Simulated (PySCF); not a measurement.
# C3H8O2Si: core binding energies at several levels of theory, part 2 of 4

PySCF 2.14.0. Atoms count from 0.

## 5. Core-electron binding energies: PBE0, X2C

Job settings and geometry (Å):

```
{"job": {"kind": "xps", "xc": "PBE0"}, "charge": 0, "multiplicity": 1}
C      2.257097     0.186414    -0.009864
C      1.583429    -0.782766     0.618155
O      0.313697    -1.162905     0.400505
Si    -0.863753    -0.449361    -0.573105
C     -1.275300     1.223717     0.131501
O     -2.151932    -1.484326    -0.573501
H      3.293665     0.383869     0.265354
H      1.819471     0.789418    -0.810010
H      2.059076    -1.380126     1.404904
H     -0.399574    -0.391873    -1.982692
H     -2.099527     1.692992    -0.427114
H     -1.577270     1.135813     1.187341
H     -0.403024     1.894131     0.091582
H     -2.568792    -1.673701     0.271714
```

Method: delta-SCF UKS PBE0, pcX-2 on the ionised atom, pcseg-1 elsewhere, spin-free X2C.

Output:

```text
ground state, core basis on atom 0 (C), 159 functions
  cycle   1  E = -559.21963695  |g| = 8.36e-01
  cycle   2  E = -559.08869091  |g| = 1.18e+00
  cycle   3  E = -559.35410953  |g| = 1.15e-01
  cycle   4  E = -559.35668150  |g| = 4.33e-02
  cycle   5  E = -559.35708286  |g| = 1.74e-02
  cycle   6  E = -559.35715056  |g| = 4.13e-03
  cycle   7  E = -559.35715400  |g| = 1.03e-03
  cycle   8  E = -559.35715440  |g| = 2.84e-04
  E(ground) = -559.35769279 Eh
hole in C 1s of atom 0
  cycle   1  E = -548.14948328  |g| = 1.51e+00
  cycle   2  E = -547.68529207  |g| = 1.69e+00
  cycle   3  E = -548.63943664  |g| = 4.39e-01
  cycle   4  E = -548.68057673  |g| = 3.09e-01
  cycle   5  E = -548.71656435  |g| = 4.25e-02
  cycle   6  E = -548.71720321  |g| = 1.53e-02
  cycle   7  E = -548.71732790  |g| = 3.51e-03
  cycle   8  E = -548.71734160  |g| = 2.36e-03
  cycle   9  E = -548.71734761  |g| = 1.19e-03
  cycle  10  E = -548.71734996  |g| = 4.34e-04
  E(ion) = -548.71785715 Eh   <S^2> = 0.7705   hole on atom = 1.000   binding energy = 289.525 eV
ground state, core basis on atom 1 (C), 159 functions
  cycle   1  E = -559.35948229  |g| = 6.05e-02
  cycle   2  E = -559.35935546  |g| = 3.06e-02
  cycle   3  E = -559.35936023  |g| = 2.97e-02
  cycle   4  E = -559.35957845  |g| = 4.88e-03
  cycle   5  E = -559.35958326  |g| = 4.20e-04
  E(ground) = -559.36015823 Eh
hole in C 1s of atom 1
  cycle   1  E = -548.07772258  |g| = 1.51e+00
  cycle   2  E = -547.37137215  |g| = 1.87e+00
  cycle   3  E = -548.56556048  |g| = 3.99e-01
  cycle   4  E = -548.60563522  |g| = 2.57e-01
  cycle   5  E = -548.63407481  |g| = 7.46e-02
  cycle   6  E = -548.63617772  |g| = 2.04e-02
  cycle   7  E = -548.63642562  |g| = 7.05e-03
  cycle   8  E = -548.63651676  |g| = 5.32e-03
  cycle   9  E = -548.63661112  |g| = 3.15e-03
  cycle  10  E = -548.63667625  |g| = 1.37e-03
  cycle  11  E = -548.63668322  |g| = 6.25e-04
  cycle  12  E = -548.63668391  |g| = 2.27e-04
  E(ion) = -548.63721355 Eh   <S^2> = 0.8050   hole on atom = 1.000   binding energy = 291.786 eV
ground state, core basis on atom 2 (O), 159 functions
  cycle   1  E = -559.38744615  |g| = 9.28e-02
  cycle   2  E = -559.38717822  |g| = 5.13e-02
  cycle   3  E = -559.38722003  |g| = 4.92e-02
  cycle   4  E = -559.38763720  |g| = 5.91e-03
  cycle   5  E = -559.38764468  |g| = 9.23e-04
  cycle   6  E = -559.38764620  |g| = 1.54e-04
  E(ground) = -559.38822719 Eh
hole in O 1s of atom 2
  cycle   1  E = -538.79694484  |g| = 2.24e+00
  cycle   2  E = -538.37472835  |g| = 2.16e+00
  cycle   3  E = -539.53412965  |g| = 4.64e-01
  cycle   4  E = -539.56801837  |g| = 3.42e-01
  cycle   5  E = -539.62722810  |g| = 4.00e-02
  cycle   6  E = -539.62778387  |g| = 1.18e-02
  cycle   7  E = -539.62785364  |g| = 2.44e-03
  cycle   8  E = -539.62785540  |g| = 1.40e-03
  cycle   9  E = -539.62785665  |g| = 4.39e-04
  E(ion) = -539.62834892 Eh   <S^2> = 0.7581   hole on atom = 1.000   binding energy = 537.694 eV
ground state, core basis on atom 3 (Si), 170 functions
  cycle   1  E = -559.43721241  |g| = 2.21e-01
  cycle   2  E = -559.43616299  |g| = 1.10e-01
  cycle   3  E = -559.43616680  |g| = 1.05e-01
  cycle   4  E = -559.43822633  |g| = 1.61e-02
  cycle   5  E = -559.43828548  |g| = 3.59e-03
  cycle   6  E = -559.43828659  |g| = 4.03e-04
  E(ground) = -559.43866732 Eh
hole in Si 1s of atom 3
  cycle   1  E = -490.54682976  |g| = 4.39e+00
  cycle   2  E = -490.91923630  |g| = 1.93e+00
  cycle   3  E = -491.40207128  |g| = 6.77e-01
  cycle   4  E = -491.58162634  |g| = 2.74e-01
  cycle   5  E = -491.60695893  |g| = 9.02e-02
  cycle   6  E = -491.61054813  |g| = 1.57e-02
  cycle   7  E = -491.61063380  |g| = 9.22e-03
  cycle   8  E = -491.61067174  |g| = 2.52e-03
  cycle   9  E = -491.61067445  |g| = 4.55e-04
  E(ion) = -491.61107071 Eh   <S^2> = 0.7517   hole on atom = 1.000   binding energy = 1845.683 eV
hole in Si 2p of atom 3
  cycle   1  E = -555.16443416  |g| = 1.23e+00
  cycle   2  E = -555.17238173  |g| = 9.80e-01
  cycle   3  E = -555.45609209  |g| = 2.55e-01
  cycle   4  E = -555.48152266  |g| = 8.89e-02
  cycle   5  E = -555.48399624  |g| = 3.12e-02
  cycle   6  E = -555.48442823  |g| = 8.06e-03
  cycle   7  E = -555.48445984  |g| = 2.35e-03
  cycle   8  E = -555.48446199  |g| = 9.11e-04
  cycle   9  E = -555.48446215  |g| = 2.96e-04
  E(ion) = -555.48485162 Eh   <S^2> = 0.7525   hole on atom = 1.003   binding energy = 107.589 eV
  2p3/2 = 107.428 eV   2p1/2 = 108.049 eV
ground state, core basis on atom 4 (C), 159 functions
  cycle   1  E = -559.35601094  |g| = 6.07e-02
  cycle   2  E = -559.35597867  |g| = 2.63e-02
  cycle   3  E = -559.35600433  |g| = 2.46e-02
  cycle   4  E = -559.35611701  |g| = 2.26e-03
  cycle   5  E = -559.35611827  |g| = 4.98e-04
  E(ground) = -559.35644099 Eh
hole in C 1s of atom 4
  cycle   1  E = -548.14208845  |g| = 1.51e+00
  cycle   2  E = -547.83495842  |g| = 1.55e+00
  cycle   3  E = -548.67023769  |g| = 2.64e-01
  cycle   4  E = -548.68987722  |g| = 1.50e-01
  cycle   5  E = -548.69816666  |g| = 2.50e-02
  cycle   6  E = -548.69838190  |g| = 1.16e-02
  cycle   7  E = -548.69844806  |g| = 3.22e-03
  cycle   8  E = -548.69845434  |g| = 1.60e-03
  cycle   9  E = -548.69845656  |g| = 6.02e-04
  cycle  10  E = -548.69845687  |g| = 3.36e-04
  E(ion) = -548.69879656 Eh   <S^2> = 0.7624   hole on atom = 1.000   binding energy = 290.009 eV
ground state, core basis on atom 5 (O), 159 functions
  cycle   1  E = -559.38749581  |g| = 9.12e-02
  cycle   2  E = -559.38738080  |g| = 3.91e-02
  cycle   3  E = -559.38737513  |g| = 4.02e-02
  cycle   4  E = -559.38765038  |g| = 2.20e-03
  cycle   5  E = -559.38765222  |g| = 5.45e-04
  cycle   6  E = -559.38765323  |g| = 1.41e-04
  E(ground) = -559.38814992 Eh
hole in O 1s of atom 5
  cycle   1  E = -538.81014329  |g| = 2.23e+00
  cycle   2  E = -536.98759682  |g| = 2.41e+00
  cycle   3  E = -539.32504563  |g| = 7.41e-01
  cycle   4  E = -539.59511411  |g| = 2.10e-01
  cycle   5  E = -539.60965381  |g| = 1.23e-01
  cycle   6  E = -539.61505594  |g| = 6.50e-02
  cycle   7  E = -539.61697272  |g| = 7.26e-03
  cycle   8  E = -539.61699527  |g| = 1.70e-03
  cycle   9  E = -539.61699631  |g| = 8.04e-04
  cycle  10  E = -539.61699671  |g| = 2.55e-04
  E(ion) = -539.61737829 Eh   <S^2> = 0.7577   hole on atom = 1.000   binding energy = 537.990 eV
```

Wall time 90 s (1 thread of Arm Neoverse N1, shared host); peak memory 0.72 GiB.

The holes in one table. −ε is the ground-state orbital energy:

```tsv
hole	stands for	environment	ΔSCF (eV; 2p as the shell's mean)	−ε (eV)	⟨S²⟩
C1s on C0	C0	β carbon of an enol-ether or enamine type C=C	289.52	278.0	0.770
C1s on C1	C1	alkene carbon bearing oxygen	291.79	280.0	0.805
O1s on O2	O2	oxygen bonded to C, Si	537.69	523.5	0.758
Si1s on Si3	Si3	silicon bonded to C, 2 O, H	1845.68	1807.6	0.752
Si2p on Si3	Si3	silicon bonded to C, 2 O, H	107.64	100.3	0.752
C1s on C4	C4	methyl carbon bonded to Si	290.01	278.2	0.762
O1s on O5	O5	oxygen bonded to Si, H	537.99	523.1	0.758
```

With the spin-orbit splitting: Si3 2p3/2 107.43, 2p1/2 108.05 eV. The table gives each 2p level as the mean over the whole 2p shell (two parts 2p3/2, one part 2p1/2), which differs a little from the single hole in the log.

## 6. Core holes by ΔSCF: PBE, X2C

The job, as its differences from that of step 5:

```diff
@@ -1,2 +1,2 @@
-{"job": {"kind": "xps", "xc": "PBE0"}, "charge": 0, "multiplicity": 1}
+{"job": {"kind": "xps", "xc": "PBE"}, "charge": 0, "multiplicity": 1}
 C      2.257097     0.186414    -0.009864
```

Method: delta-SCF UKS PBE, pcX-2 on the ionised atom, pcseg-1 elsewhere, spin-free X2C.

Output:

```text
ground state, core basis on atom 0 (C), 159 functions
  cycle   1  E = -559.10348986  |g| = 1.02e+00
  cycle   2  E = -558.53469536  |g| = 1.95e+00
  cycle   3  E = -559.30150004  |g| = 2.64e-01
  cycle   4  E = -559.31570346  |g| = 1.06e-01
  cycle   5  E = -559.31736494  |g| = 6.94e-02
  cycle   6  E = -559.31856846  |g| = 1.22e-02
  cycle   7  E = -559.31860063  |g| = 4.61e-03
  cycle   8  E = -559.31860565  |g| = 9.82e-04
  cycle   9  E = -559.31860510  |g| = 3.28e-04
  E(ground) = -559.31925931 Eh
hole in C 1s of atom 0
  cycle   1  E = -548.12590931  |g| = 1.52e+00
  cycle   2  E = -546.84832940  |g| = 2.17e+00
  cycle   3  E = -548.52918350  |g| = 6.22e-01
  cycle   4  E = -548.56539457  |g| = 5.77e-01
  cycle   5  E = -548.69030036  |g| = 9.40e-02
  cycle   6  E = -548.69267737  |g| = 5.99e-02
  cycle   7  E = -548.69412047  |g| = 1.24e-02
  cycle   8  E = -548.69417382  |g| = 5.43e-03
  cycle   9  E = -548.69418742  |g| = 1.14e-03
  cycle  10  E = -548.69418769  |g| = 4.56e-04
  E(ion) = -548.69478805 Eh   <S^2> = 0.7650   hole on atom = 1.000   binding energy = 289.107 eV
ground state, core basis on atom 1 (C), 159 functions
  cycle   1  E = -559.32045911  |g| = 7.54e-02
  cycle   2  E = -559.31982191  |g| = 5.56e-02
  cycle   3  E = -559.31948894  |g| = 6.49e-02
  cycle   4  E = -559.32055221  |g| = 1.75e-02
  cycle   5  E = -559.32061788  |g| = 1.70e-03
  cycle   6  E = -559.32061709  |g| = 3.39e-04
  E(ground) = -559.32131563 Eh
hole in C 1s of atom 1
  cycle   1  E = -548.05722381  |g| = 1.52e+00
  cycle   2  E = -542.89015838  |g| = 3.44e+00
  cycle   3  E = -548.07330660  |g| = 1.10e+00
  cycle   4  E = -548.46425934  |g| = 6.06e-01
  cycle   5  E = -548.58469730  |g| = 2.57e-01
  cycle   6  E = -548.60211359  |g| = 1.69e-01
  cycle   7  E = -548.61621587  |g| = 2.86e-02
  cycle   8  E = -548.61653443  |g| = 1.25e-02
  cycle   9  E = -548.61661635  |g| = 3.85e-03
  cycle  10  E = -548.61662590  |g| = 1.43e-03
  cycle  11  E = -548.61662782  |g| = 9.28e-04
  cycle  12  E = -548.61662947  |g| = 4.27e-04
  E(ion) = -548.61725168 Eh   <S^2> = 0.7750   hole on atom = 1.000   binding energy = 291.272 eV
ground state, core basis on atom 2 (O), 159 functions
  cycle   1  E = -559.34755598  |g| = 1.16e-01
  cycle   2  E = -559.34621252  |g| = 9.45e-02
  cycle   3  E = -559.34592195  |g| = 1.00e-01
  cycle   4  E = -559.34773225  |g| = 2.15e-02
  cycle   5  E = -559.34785227  |g| = 2.10e-03
  cycle   6  E = -559.34785463  |g| = 4.83e-04
  E(ground) = -559.34857834 Eh
hole in O 1s of atom 2
  cycle   1  E = -538.76584479  |g| = 2.26e+00
  cycle   2  E = -537.48796504  |g| = 2.69e+00
  cycle   3  E = -539.26635853  |g| = 8.06e-01
  cycle   4  E = -539.34150209  |g| = 6.86e-01
  cycle   5  E = -539.59451482  |g| = 1.05e-01
  cycle   6  E = -539.59804638  |g| = 4.12e-02
  cycle   7  E = -539.59886293  |g| = 1.07e-02
  cycle   8  E = -539.59890368  |g| = 5.16e-03
  cycle   9  E = -539.59891466  |g| = 1.35e-03
  cycle  10  E = -539.59891585  |g| = 3.42e-04
  E(ion) = -539.59949487 Eh   <S^2> = 0.7565   hole on atom = 1.000   binding energy = 537.400 eV
ground state, core basis on atom 3 (Si), 170 functions
  cycle   1  E = -559.39823480  |g| = 2.80e-01
  cycle   2  E = -559.39494631  |g| = 1.61e-01
  cycle   3  E = -559.39030660  |g| = 2.14e-01
  cycle   4  E = -559.39897228  |g| = 4.70e-02
  cycle   5  E = -559.39951605  |g| = 1.33e-02
  cycle   6  E = -559.39956032  |g| = 1.83e-03
  cycle   7  E = -559.39956135  |g| = 4.66e-04
  E(ground) = -559.40005152 Eh
hole in Si 1s of atom 3
  cycle   1  E = -490.54337930  |g| = 4.42e+00
  cycle   2  E = -488.68286042  |g| = 2.86e+00
  cycle   3  E = -487.24520686  |g| = 2.31e+00
  cycle   4  E = -491.22484181  |g| = 9.46e-01
  cycle   5  E = -491.50554670  |g| = 5.31e-01
  cycle   6  E = -491.59556495  |g| = 2.23e-01
  cycle   7  E = -491.61415094  |g| = 9.21e-02
  cycle   8  E = -491.61731114  |g| = 3.86e-02
  cycle   9  E = -491.61804998  |g| = 8.68e-03
  cycle  10  E = -491.61808570  |g| = 3.01e-03
  cycle  11  E = -491.61809069  |g| = 9.22e-04
  cycle  12  E = -491.61809115  |g| = 4.21e-04
  E(ion) = -491.61859028 Eh   <S^2> = 0.7513   hole on atom = 1.000   binding energy = 1844.428 eV
hole in Si 2p of atom 3
  cycle   1  E = -555.13680428  |g| = 1.24e+00
  cycle   2  E = -554.65311302  |g| = 1.46e+00
  cycle   3  E = -555.36440816  |g| = 4.41e-01
  cycle   4  E = -555.44872578  |g| = 1.80e-01
  cycle   5  E = -555.45774111  |g| = 8.80e-02
  cycle   6  E = -555.46105168  |g| = 2.34e-02
  cycle   7  E = -555.46129411  |g| = 7.56e-03
  cycle   8  E = -555.46131415  |g| = 2.80e-03
  cycle   9  E = -555.46131614  |g| = 1.32e-03
  cycle  10  E = -555.46131693  |g| = 3.48e-04
  E(ion) = -555.46180825 Eh   <S^2> = 0.7516   hole on atom = 1.002   binding energy = 107.165 eV
  2p3/2 = 107.009 eV   2p1/2 = 107.638 eV
ground state, core basis on atom 4 (C), 159 functions
  cycle   1  E = -559.31753266  |g| = 7.70e-02
  cycle   2  E = -559.31723411  |g| = 4.94e-02
  cycle   3  E = -559.31729137  |g| = 4.82e-02
  cycle   4  E = -559.31773976  |g| = 7.34e-03
  cycle   5  E = -559.31775430  |g| = 1.64e-03
  cycle   6  E = -559.31775364  |g| = 8.56e-04
  cycle   7  E = -559.31775480  |g| = 2.14e-04
  E(ground) = -559.31811883 Eh
hole in C 1s of atom 4
  cycle   1  E = -548.11567457  |g| = 1.52e+00
  cycle   2  E = -546.10912329  |g| = 2.36e+00
  cycle   3  E = -548.52608372  |g| = 5.29e-01
  cycle   4  E = -548.60377421  |g| = 4.09e-01
  cycle   5  E = -548.66179251  |g| = 1.67e-01
  cycle   6  E = -548.67191010  |g| = 6.79e-02
  cycle   7  E = -548.67401920  |g| = 2.35e-02
  cycle   8  E = -548.67428268  |g| = 5.19e-03
  cycle   9  E = -548.67429325  |g| = 2.04e-03
  cycle  10  E = -548.67429663  |g| = 1.02e-03
  cycle  11  E = -548.67429677  |g| = 2.62e-04
  E(ion) = -548.67469022 Eh   <S^2> = 0.7602   hole on atom = 1.000   binding energy = 289.622 eV
ground state, core basis on atom 5 (O), 159 functions
  cycle   1  E = -559.34818421  |g| = 1.14e-01
  cycle   2  E = -559.34764506  |g| = 6.50e-02
  cycle   3  E = -559.34726360  |g| = 8.06e-02
  cycle   4  E = -559.34838294  |g| = 3.81e-03
  cycle   5  E = -559.34838446  |g| = 1.56e-03
  cycle   6  E = -559.34838502  |g| = 5.21e-04
  cycle   7  E = -559.34838619  |g| = 1.83e-04
  E(ground) = -559.34900831 Eh
hole in O 1s of atom 5
  cycle   1  E = -538.77864600  |g| = 2.24e+00
  cycle   2  E = -536.32604053  |g| = 2.77e+00
  cycle   3  E = -539.19541812  |g| = 8.52e-01
  cycle   4  E = -539.52524121  |g| = 3.43e-01
  cycle   5  E = -539.55622738  |g| = 2.54e-01
  cycle   6  E = -539.57974833  |g| = 1.31e-01
  cycle   7  E = -539.58812698  |g| = 1.34e-02
  cycle   8  E = -539.58820954  |g| = 3.70e-03
  cycle   9  E = -539.58821571  |g| = 1.55e-03
  cycle  10  E = -539.58821650  |g| = 4.36e-04
  E(ion) = -539.58867702 Eh   <S^2> = 0.7562   hole on atom = 1.000   binding energy = 537.706 eV
```

Wall time 48 s (1 thread of Arm Neoverse N1, shared host); peak memory 0.62 GiB.

The holes in one table. −ε is the ground-state orbital energy:

```tsv
hole	stands for	environment	ΔSCF (eV; 2p as the shell's mean)	−ε (eV)	⟨S²⟩
C1s on C0	C0	β carbon of an enol-ether or enamine type C=C	289.11	268.7	0.765
C1s on C1	C1	alkene carbon bearing oxygen	291.27	270.6	0.775
O1s on O2	O2	oxygen bonded to C, Si	537.40	511.1	0.757
Si1s on Si3	Si3	silicon bonded to C, 2 O, H	1844.43	1784.4	0.751
Si2p on Si3	Si3	silicon bonded to C, 2 O, H	107.22	94.8	0.752
C1s on C4	C4	methyl carbon bonded to Si	289.62	268.9	0.760
O1s on O5	O5	oxygen bonded to Si, H	537.71	510.7	0.756
```

With the spin-orbit splitting: Si3 2p3/2 107.01, 2p1/2 107.64 eV. The table gives each 2p level as the mean over the whole 2p shell (two parts 2p3/2, one part 2p1/2), which differs a little from the single hole in the log.

(Continued in part 3 of 4.)
